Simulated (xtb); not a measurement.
# AlH2I (SMILES [H][Al]([H])[I]) at GFN2-xTB

What is the electronic atomisation energy of AlH2I at GFN2-xTB? 

The calculation is run with xtb 6.7.1.

7 further runs of the same task are left out: 7 set aside as unsound or not needed.

### Step 1. The system as given

AlH2I: 4 atoms, total charge 0, spin state singlet. As SMILES, `[H][Al]([H])[I]`. The shape comes from GFN2-xTB, which is rough for such elements, and wasn't checked as a minimum.

Bond lengths: Al1–I4 2.507 Å, Al1–H2 1.536 Å, Al1–H3 1.536 Å. Angles: H2–Al1–I4 121.9°, H3–Al1–I4 121.9°, H2–Al1–H3 116.2°.

### Step 2. Energy and gradient at GFN2-xTB

The input, xcontrol:

```
$chrg 0
$spin 0
$end
```

The input, coord:

```
$coord angs
     0.1134300     0.1896300     0.0012500  Al
     1.6491700     0.2168800     0.0105700  H
    -0.5891500     1.5553200    -0.0222400  H
    -1.1734500    -1.9618400     0.0104200  I
$end
```

Started as:

```
$ xtb -I xcontrol --grad --gfn 2 -- coord > coord.out 2> xtb.err
```

The log of the run (excerpt; [...] marks lines left out):

```text
* xtb version 6.7.1
[...]
          :  # basis functions                  22          :
[...]
          :  # electrons                        12          :
[...]
          :  Hamiltonian                  GFN2-xTB          :
[...]
          :  net charge                          0          :
          :  unpaired electrons                  0          :
[...]
   *** convergence criteria satisfied after 13 iterations ***
[...]
         ::                     SUMMARY                     ::
         :::::::::::::::::::::::::::::::::::::::::::::::::::::
         :: total energy              -5.964963422143 Eh    ::
         :: gradient norm              0.000685677050 Eh/a0 ::
         :: HOMO-LUMO gap              5.048093566703 eV    ::
         ::.................................................::
         :: SCC energy                -5.992884601083 Eh    ::
         :: -> isotropic ES            0.028798976281 Eh    ::
         :: -> anisotropic ES          0.001220711725 Eh    ::
         :: -> anisotropic XC         -0.014258796718 Eh    ::
         :: -> dispersion             -0.001970187257 Eh    ::
         :: repulsion energy           0.027921178940 Eh    ::
         :: add. restraining           0.000000000000 Eh    ::
         :: total charge               0.000000000000 e     ::
         :::::::::::::::::::::::::::::::::::::::::::::::::::::
[...]
         6        2.0000           -0.4360261             -11.8649 (HOMO)
         7                         -0.2505121              -6.8168 (LUMO)
[...]
     #   Z          covCN         q      C6AA      α(0)
     1  13 Al       2.596     0.423    93.005    19.717
     2   1 H        0.883    -0.149     7.651     4.330
     3   1 H        0.883    -0.149     7.651     4.330
     4  53 I        0.829    -0.126   380.980    33.695
[...]
     #   Z sym  total        # sym  WBO       # sym  WBO       # sym  WBO
 ---------------------------------------------------------------------------
     1  13 Al   3.162 --     4 I    1.369     2 H    0.896     3 H    0.896
     2   1 H    0.978 --     1 Al   0.896
     3   1 H    0.978 --     1 Al   0.896
     4  53 I    1.451 --     1 Al   1.369
 ---------------------------------------------------------------------------
[...]
molecular dipole:
                 x           y           z       tot (Debye)
 q only:        0.072       0.121       0.002
   full:        0.678       1.133      -0.001       3.355
molecular quadrupole (traceless):
[...]
          | TOTAL ENERGY               -5.964963422143 Eh   |
          | GRADIENT NORM               0.000685677050 Eh/α |
          | HOMO-LUMO GAP               5.048093566703 eV   |
           -------------------------------------------------
[...]
```

Standard error:

```text
normal termination of xtb
```

It took 0.03 s on 1 thread of Intel Xeon Platinum 8488C (Sapphire Rapids), shared host.

### Step 3. The Al atom: the energy at GFN2-xTB

The input, coord:

```
$coord angs
     0.0000000     0.0000000     0.0000000  Al
$end
```

Started as:

```
$ xtb coord -u 1 --json --sp -P 1 > run.log 2> xtb.err
```

The log of the run (excerpt; [...] marks lines left out):

```text
* xtb version 6.7.1
[...]
          :  # basis functions                  10          :
[...]
          :  # electrons                         3          :
[...]
          :  Hamiltonian                  GFN2-xTB          :
[...]
          :  net charge                          0          :
          :  unpaired electrons                  1          :
[...]
   *** convergence criteria satisfied after 3 iterations ***
[...]
         ::                     SUMMARY                     ::
         :::::::::::::::::::::::::::::::::::::::::::::::::::::
         :: total energy              -0.905328611479 Eh    ::
         :: gradient norm              0.000000000000 Eh/a0 ::
         :: HOMO-LUMO gap              0.000000000000 eV    ::
         ::.................................................::
         :: SCC energy                -0.905328611479 Eh    ::
         :: -> isotropic ES            0.000000000000 Eh    ::
         :: -> anisotropic ES          0.000000000000 Eh    ::
         :: -> anisotropic XC          0.000000000000 Eh    ::
         :: -> dispersion              0.000000000000 Eh    ::
         :: repulsion energy           0.000000000000 Eh    ::
         :: add. restraining           0.000000000000 Eh    ::
         :: total charge              -0.000000000000 e     ::
         :::::::::::::::::::::::::::::::::::::::::::::::::::::
[...]
         2        0.3333           -0.2178443              -5.9278 (HOMO)
         3        0.3333           -0.2178443              -5.9278 (LUMO)
[...]
     #   Z          covCN         q      C6AA      α(0)
     1  13 Al       0.000    -0.000   551.912    60.858
 Mol. C6AA /au·bohr⁶  :        551.911958
 Mol. C8AA /au·bohr⁸  :      52895.772532
 Mol. α(0) /au        :         60.858365
[...]
molecular dipole:
                 x           y           z       tot (Debye)
 q only:        0.000       0.000       0.000
   full:        0.000       0.000       0.000       0.000
molecular quadrupole (traceless):
[...]
          | TOTAL ENERGY               -0.905328611479 Eh   |
          | GRADIENT NORM               0.000000000000 Eh/α |
          | HOMO-LUMO GAP               0.000000000000 eV   |
           -------------------------------------------------
[...]
```

Standard error:

```text
normal termination of xtb
```

Run time: 0.025 s. Hardware: 1 thread of Intel Xeon Platinum 8488C (Sapphire Rapids), shared host.

### Step 4. The H atom: the energy at GFN2-xTB

The input, struc.tmol:

```
$coord
      0.000000000000      0.000000000000      0.000000000000  h
$end
```

Started as:

```
$ xtb struc.tmol -u 1 --scc --parallel 1 | tee struc.out
```

The log of the run (excerpt; [...] marks lines left out):

```text
* xtb version 6.7.1
[...]
          :  # basis functions                   1          :
[...]
          :  # electrons                         1          :
[...]
          :  Hamiltonian                  GFN2-xTB          :
[...]
          :  net charge                          0          :
          :  unpaired electrons                  1          :
[...]
   *** convergence criteria satisfied after 3 iterations ***
[...]
         ::                     SUMMARY                     ::
         :::::::::::::::::::::::::::::::::::::::::::::::::::::
         :: total energy              -0.393482763936 Eh    ::
         :: gradient norm              0.000000000000 Eh/a0 ::
         :: HOMO-LUMO gap              0.000000000000 eV    ::
         ::.................................................::
         :: SCC energy                -0.393482763936 Eh    ::
         :: -> isotropic ES            0.000000000000 Eh    ::
         :: -> anisotropic ES          0.000000000000 Eh    ::
         :: -> anisotropic XC          0.000000000000 Eh    ::
         :: -> dispersion              0.000000000000 Eh    ::
         :: repulsion energy           0.000000000000 Eh    ::
         :: add. restraining           0.000000000000 Eh    ::
         :: total charge               0.000000000000 e     ::
         :::::::::::::::::::::::::::::::::::::::::::::::::::::
[...]
         1        1.0000           -0.3934828             -10.7072 (HOMO)
      -------------------------------------------------------------
[...]
     #   Z          covCN         q      C6AA      α(0)
     1   1 h        0.000     0.000     7.620     5.048
 Mol. C6AA /au·bohr⁶  :          7.620475
 Mol. C8AA /au·bohr⁸  :         92.118965
 Mol. α(0) /au        :          5.047619
[...]
molecular dipole:
                 x           y           z       tot (Debye)
 q only:        0.000       0.000       0.000
   full:        0.000       0.000       0.000       0.000
molecular quadrupole (traceless):
[...]
          | TOTAL ENERGY               -0.393482763936 Eh   |
          | GRADIENT NORM               0.000000000000 Eh/α |
          | HOMO-LUMO GAP              10.707211000000 eV   |
           -------------------------------------------------
[...]
```

Standard error:

```text
normal termination of xtb
```

It took 0.025 s on 1 thread of Intel Xeon Platinum 8488C (Sapphire Rapids), shared host.

### Step 5. The I atom: a single-point energy at GFN2-xTB

The input, start.xyz:

```xyz
1

I      0.00000000     0.00000000     0.00000000
```

Started as:

```
$ xtb start.xyz --scc -c 0 --uhf 1 --json | tee run.log
```

The log of the run (excerpt; [...] marks lines left out):

```text
* xtb version 6.7.1
[...]
          :  # basis functions                  10          :
[...]
          :  # electrons                         7          :
[...]
          :  Hamiltonian                  GFN2-xTB          :
[...]
          :  net charge                          0          :
          :  unpaired electrons                  1          :
[...]
   *** convergence criteria satisfied after 3 iterations ***
[...]
         ::                     SUMMARY                     ::
         :::::::::::::::::::::::::::::::::::::::::::::::::::::
         :: total energy              -3.779630263390 Eh    ::
         :: gradient norm              0.000000000000 Eh/a0 ::
         :: HOMO-LUMO gap             11.913563000000 eV    ::
         ::.................................................::
         :: SCC energy                -3.779630263390 Eh    ::
         :: -> isotropic ES            0.000000000000 Eh    ::
         :: -> anisotropic ES          0.000000000000 Eh    ::
         :: -> anisotropic XC          0.000000000000 Eh    ::
         :: -> dispersion              0.000000000000 Eh    ::
         :: repulsion energy           0.000000000000 Eh    ::
         :: add. restraining           0.000000000000 Eh    ::
         :: total charge               0.000000000000 e     ::
         :::::::::::::::::::::::::::::::::::::::::::::::::::::
[...]
         4        1.6667           -0.4476126             -12.1802 (HOMO)
         5                         -0.0097972              -0.2666 (LUMO)
[...]
     #   Z          covCN         q      C6AA      α(0)
     1  53 I        0.000     0.000   353.791    32.538
 Mol. C6AA /au·bohr⁶  :        353.790811
 Mol. C8AA /au·bohr⁸  :      32495.511395
 Mol. α(0) /au        :         32.538150
[...]
molecular dipole:
                 x           y           z       tot (Debye)
 q only:        0.000       0.000       0.000
   full:       -0.000      -0.000       0.000       0.000
molecular quadrupole (traceless):
[...]
          | TOTAL ENERGY               -3.779630263390 Eh   |
          | GRADIENT NORM               0.000000000000 Eh/α |
          | HOMO-LUMO GAP              11.913563000000 eV   |
           -------------------------------------------------
[...]
```

Standard error:

```text
normal termination of xtb
```

Run time: 0.025 s. Hardware: 1 thread of Intel Xeon Platinum 8488C (Sapphire Rapids), shared host.

### Step 6. Results

Level: GFN2-xTB.

```
                                quantity         value
                  molecule: total energy   -5.96496 Eh
                 molecule: dipole moment        3.35 D
                   molecule: HOMO energy     -11.86 eV
                   molecule: LUMO energy      -6.82 eV
                 molecule: HOMO–LUMO gap       5.05 eV
             molecule: dispersion energy  -5.17 kJ/mol
      molecule: largest force on an atom    0.029 eV/Å
molecule: mean polarisability (D4 model)    62.1 bohr³
                   Al atom: total energy   -0.90533 Eh
                  Al atom: dipole moment        0.00 D
    Al atom: HOMO energy (partly filled)      -5.93 eV
                    Al atom: LUMO energy      -5.93 eV
 Al atom: mean polarisability (D4 model)    60.9 bohr³
                    H atom: total energy   -0.39348 Eh
                   H atom: dipole moment        0.00 D
     H atom: HOMO energy (partly filled)     -10.71 eV
  H atom: mean polarisability (D4 model)     5.0 bohr³
                    I atom: total energy   -3.77963 Eh
                   I atom: dipole moment        0.00 D
     I atom: HOMO energy (partly filled)     -12.18 eV
                     I atom: LUMO energy      -0.27 eV
  I atom: mean polarisability (D4 model)    32.5 bohr³
           electronic atomisation energy     13.416 eV
```

**Reading.** The method runs without spin polarisation, so open shells lack the exchange term that lowers high spin: such energies come out too high. Taking the molecule apart into free atoms costs 13.42 eV (309 kcal/mol), before zero-point energy and without spin-orbit coupling. Tight-binding and semi-empirical models aren't fitted to free atoms, so this value can be far from the true one. Mulliken charges (molecule) run from -0.15 on H3 to +0.42 on Al1.
